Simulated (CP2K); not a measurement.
# C2H5AlCl (SMILES [CH2][Al]([CH3])[Cl]): GFN2-xTB

What is the energy difference between two shapes of C2H5AlCl at GFN2-xTB? 

The calculation is run with CP2K 2026.2.

5 further runs of the same task are left out: 5 set aside as unsound or not needed.

## 1. The system as given

The species is C2H5AlCl (9 atoms), meant as a doublet with charge 0. As SMILES, `[CH2][Al]([CH3])[Cl]`. Geometry: a GFN2-xTB relaxation, a rough one for these elements and not checked as a minimum. This is one conformer, not always the lowest.

Bond lengths: C1–Al2 1.946 Å, Al2–C3 1.992 Å, Al2–Cl4 2.036 Å, C1–H5 1.087 Å, C1–H6 1.084 Å, C3–H7 1.092 Å, C3–H8 1.095 Å, C3–H9 1.094 Å. Some angles: C1–Al2–C3 123.8°, C1–Al2–Cl4 117.5°, C3–Al2–Cl4 118.7°, Al2–C1–H5 123.5°, Al2–C1–H6 125.3°, Al2–C3–H7 112.4°, Al2–C3–H8 111.9°, Al2–C3–H9 111.9°, H5–C1–H6 111.1°, H7–C3–H8 107.6°.

## 2. Energy and gradient at GFN2-xTB

Input file job.inp:

```
&GLOBAL
 PROJECT_NAME job
 RUN_TYPE ENERGY_FORCE
 PRINT_LEVEL MEDIUM
&END GLOBAL

&FORCE_EVAL
 METHOD QUICKSTEP
 &DFT
  CHARGE 0
  MULTIPLICITY 2
  LSD T
  &QS
   METHOD XTB
   EPS_DEFAULT 1.0E-10
   &XTB
    GFN_TYPE TBLITE
    &TBLITE
     METHOD GFN2
    &END TBLITE
    CHECK_ATOMIC_CHARGES F
   &END XTB
  &END QS
  &POISSON
   PERIODIC NONE
   POISSON_SOLVER ANALYTIC
  &END POISSON
  &SCF
   SCF_GUESS ATOMIC
   EPS_SCF 1.0E-07
   MAX_SCF 150
   ADDED_MOS 8
   &DIAGONALIZATION
    ALGORITHM STANDARD
   &END DIAGONALIZATION
   &MIXING
    METHOD DIRECT_P_MIXING
    ALPHA 0.4
   &END MIXING
   &SMEAR ON
    METHOD FERMI_DIRAC
    ELECTRONIC_TEMPERATURE [K] 300
   &END SMEAR
  &END SCF
  &PRINT
   &MOMENTS
    PERIODIC F
    REFERENCE COM
    MAX_MOMENT 1
   &END MOMENTS
   &MO ON
    ENERGIES T
    OCCUPATION_NUMBERS T
    NDIGITS 6
    &EACH
     QS_SCF 0
    &END EACH
    ADD_LAST NUMERIC
   &END MO
   &HIRSHFELD OFF
   &END HIRSHFELD
  &END PRINT
 &END DFT
 &SUBSYS
  &CELL
   ABC [angstrom] 10.8 12.5 12.3
   PERIODIC NONE
  &END CELL
  &COORD
   C     -0.725540     1.661390    -0.703060
   Al    -0.109990    -0.183030    -0.620290
   C      0.598790    -1.040570     1.031620
   Cl    -0.199970    -1.280990    -2.332110
   H     -1.103260     2.128250    -1.609140
   H     -0.713360     2.363690     0.122670
   H      0.078130    -0.703880     1.930800
   H      0.517780    -2.131980     0.991440
   H      1.657420    -0.812880     1.188080
  &END COORD
  &TOPOLOGY
   &CENTER_COORDINATES
   &END CENTER_COORDINATES
  &END TOPOLOGY
 &END SUBSYS
 &PRINT
  &FORCES ON
  &END FORCES
 &END PRINT
&END FORCE_EVAL
```

On the command line:

```console
OMP_NUM_THREADS=1 cp2k.psmp job.inp > job.out
```

The log of the run:

```text
CP2K| version string:                                       CP2K version 2026.2
[...]
 GLOBAL| Method name                                                        CP2K
[...]
 GLOBAL| Run type                                                   ENERGY_FORCE
[...]
                             - Atoms:                                          9
[...]
                             - Spherical basis functions:                     31
[...]
 Number of electrons:                                                         12
[...]
  *** SCF run converged in    21 steps ***
[...]
  Fermi energy:                                                -0.34991206434229
[...]
 TB_DIPOLE| Moment [Debye]          0.10647001       0.90404265       1.53182146
 TB_DIPOLE| Derivative [a.u.]       0.00000000       0.00000000       0.00000000
[...]
 ENERGY| Total FORCE_EVAL ( QS ) energy [hartree]            -12.422744958557644
 FORCES| Atomic forces [hartree/bohr]
 FORCES|   Atom     x               y               z               |f|
 FORCES|      1 -1.61069658E-05  1.07335914E-03 -1.66292313E-04   1.08628376E-03
 FORCES|      2  2.25327321E-04 -1.93065343E-03  9.36915422E-05   1.94601469E-03
 FORCES|      3  2.48542319E-05  1.14710165E-04 -4.38014164E-05   1.25278565E-04
 FORCES|      4  9.30323047E-05  8.08926587E-05 -4.10556061E-05   1.29939196E-04
 FORCES|      5 -3.91844092E-04  2.60517523E-04 -8.09789084E-04   9.36573293E-04
 FORCES|      6 -3.99034708E-05  3.82911105E-04  8.59859176E-04   9.42109868E-04
 FORCES|      7  4.17178746E-05  1.25895265E-05  4.17915282E-05   6.03772231E-05
 FORCES|      8 -2.66290464E-05  1.07577489E-04  1.57236503E-05   1.11934157E-04
 FORCES|      9  8.95518427E-05 -1.01904177E-04  4.98725225E-05   1.44538100E-04
 FORCES| Sum    -3.72423446E-17 -8.73053799E-17  9.06393016E-17
 FORCES| Total atomic force                                       1.31242922E-16
[...]
```

Wall time 1 s (1 thread of Intel Xeon Platinum 8375C at 2.90GHz (Ice Lake), shared host); peak memory 0.19 GiB.

## 3. The distorted shape at the same level

Input file qs.inp:

```
&FORCE_EVAL
  METHOD Quickstep
  &DFT
    MULTIPLICITY 2
    UNRESTRICTED_KOHN_SHAM T
    &QS
      METHOD XTB
      EPS_DEFAULT 1.0E-10
      &XTB
        GFN_TYPE TBLITE
        &TBLITE
          METHOD GFN2
        &END TBLITE
        CHECK_ATOMIC_CHARGES F
      &END XTB
    &END QS
    &POISSON
      PERIODIC NONE
      POISSON_SOLVER ANALYTIC
    &END POISSON
    &SCF
      SCF_GUESS ATOMIC
      EPS_SCF 1.0E-07
      MAX_SCF 150
      ADDED_MOS 8
      &DIAGONALIZATION
        ALGORITHM STANDARD
      &END DIAGONALIZATION
      &MIXING
        METHOD DIRECT_P_MIXING
        ALPHA 0.4
      &END MIXING
      &SMEAR ON
        METHOD FERMI_DIRAC
        ELECTRONIC_TEMPERATURE [K] 300
      &END SMEAR
    &END SCF
    &PRINT
      &MOMENTS
        PERIODIC F
        REFERENCE COM
        MAX_MOMENT 1
      &END MOMENTS
      &MO ON
        ENERGIES T
        OCCUPATION_NUMBERS T
        NDIGITS 6
        &EACH
          QS_SCF 0
        &END EACH
        ADD_LAST NUMERIC
      &END MO
      &HIRSHFELD OFF
      &END HIRSHFELD
    &END PRINT
  &END DFT
  &SUBSYS
    &CELL
      ABC 10.6 12.5 12.1
      PERIODIC NONE
    &END CELL
    &COORD
      C     -0.789588     1.525631    -0.643689
      Al    -0.110067    -0.180867    -0.769691
      C      0.658624    -0.923829     1.039047
      Cl    -0.086148    -1.257452    -2.210058
      H     -0.934400     2.101243    -1.647309
      H     -0.724616     2.374016     0.145613
      H      0.147551    -0.587806     1.909226
      H      0.610521    -2.137994     0.988495
      H      1.635910    -0.858629     1.137773
    &END COORD
    &TOPOLOGY
      &CENTER_COORDINATES
      &END CENTER_COORDINATES
    &END TOPOLOGY
  &END SUBSYS
  &PRINT
    &FORCES ON
    &END FORCES
  &END PRINT
&END FORCE_EVAL

&GLOBAL
  PROJECT qs
  RUN_TYPE ENERGY_FORCE
  PRINT_LEVEL MEDIUM
&END GLOBAL
```

On the command line:

```console
OMP_NUM_THREADS=1 cp2k.psmp -i qs.inp > qs.out 2>&1
```

The log of the run:

```text
CP2K| version string:                                       CP2K version 2026.2
[...]
 GLOBAL| Method name                                                        CP2K
[...]
 GLOBAL| Run type                                                   ENERGY_FORCE
[...]
                             - Atoms:                                          9
[...]
                             - Spherical basis functions:                     31
[...]
 Number of electrons:                                                         12
[...]
  *** SCF run converged in    21 steps ***
[...]
  Fermi energy:                                                -0.34812942288263
[...]
 TB_DIPOLE| Moment [Debye]         -0.07111452       0.57155477      -0.39896109
 TB_DIPOLE| Derivative [a.u.]       0.00000000       0.00000000       0.00000000
[...]
 ENERGY| Total FORCE_EVAL ( QS ) energy [hartree]            -12.360971124033458
 FORCES| Atomic forces [hartree/bohr]
 FORCES|   Atom     x               y               z               |f|
 FORCES|      1 -1.48180857E-02  8.69359194E-02 -8.97928576E-03   8.86456841E-02
 FORCES|      2  1.86551569E-02  5.57407298E-02  1.63534473E-01   1.73777351E-01
 FORCES|      3 -7.72148866E-02 -5.89702520E-02 -4.41251071E-02   1.06708268E-01
 FORCES|      4  2.38684545E-03 -1.01768412E-01 -1.40537679E-01   1.73531974E-01
 FORCES|      5  1.29467785E-03 -1.57433416E-02  2.40084232E-02   2.87390567E-02
 FORCES|      6 -1.90143285E-03 -3.09106950E-02 -1.95279494E-02   3.66118467E-02
 FORCES|      7 -6.35779090E-03  2.29679873E-03  1.14519418E-02   1.32982616E-02
 FORCES|      8 -1.12287605E-02  4.19196484E-02  3.15280108E-03   4.35118620E-02
 FORCES|      9  8.91842763E-02  2.04996042E-02  1.10223827E-02   9.21713721E-02
 FORCES| Sum     5.55111512E-17 -2.77555756E-17  9.88792381E-17
 FORCES| Total atomic force                                       1.16743152E-16
[...]
```

Run time: 1.2 s. Hardware: 1 thread of Intel Xeon Platinum 8375C at 2.90GHz (Ice Lake), shared host; peak memory 0.19 GiB.

## 4. Results

At GFN2-xTB:

```
                                                  quantity         value
                                 first shape: total energy  -12.42274 Eh
    first shape: dipole moment (from atomic charges alone)        1.78 D
           first shape: HOMO energy (highest over α and β)     -10.08 eV
            first shape: LUMO energy (lowest over α and β)      -8.96 eV
                     first shape: largest force on an atom    0.100 eV/Å
                             distorted shape: total energy  -12.36097 Eh
distorted shape: dipole moment (from atomic charges alone)        0.70 D
       distorted shape: HOMO energy (highest over α and β)      -9.96 eV
        distorted shape: LUMO energy (lowest over α and β)      -8.99 eV
                 distorted shape: largest force on an atom    8.936 eV/Å
                    energy change with the atoms displaced      1.681 eV
```

With the atoms displaced the energy rises by 1.68 eV (39 kcal/mol). The dipole (first shape) comes from point charges on the atoms alone, without atomic dipoles, so it is partial. The dipole (distorted shape) comes from point charges on the atoms alone, without atomic dipoles, so it is partial.
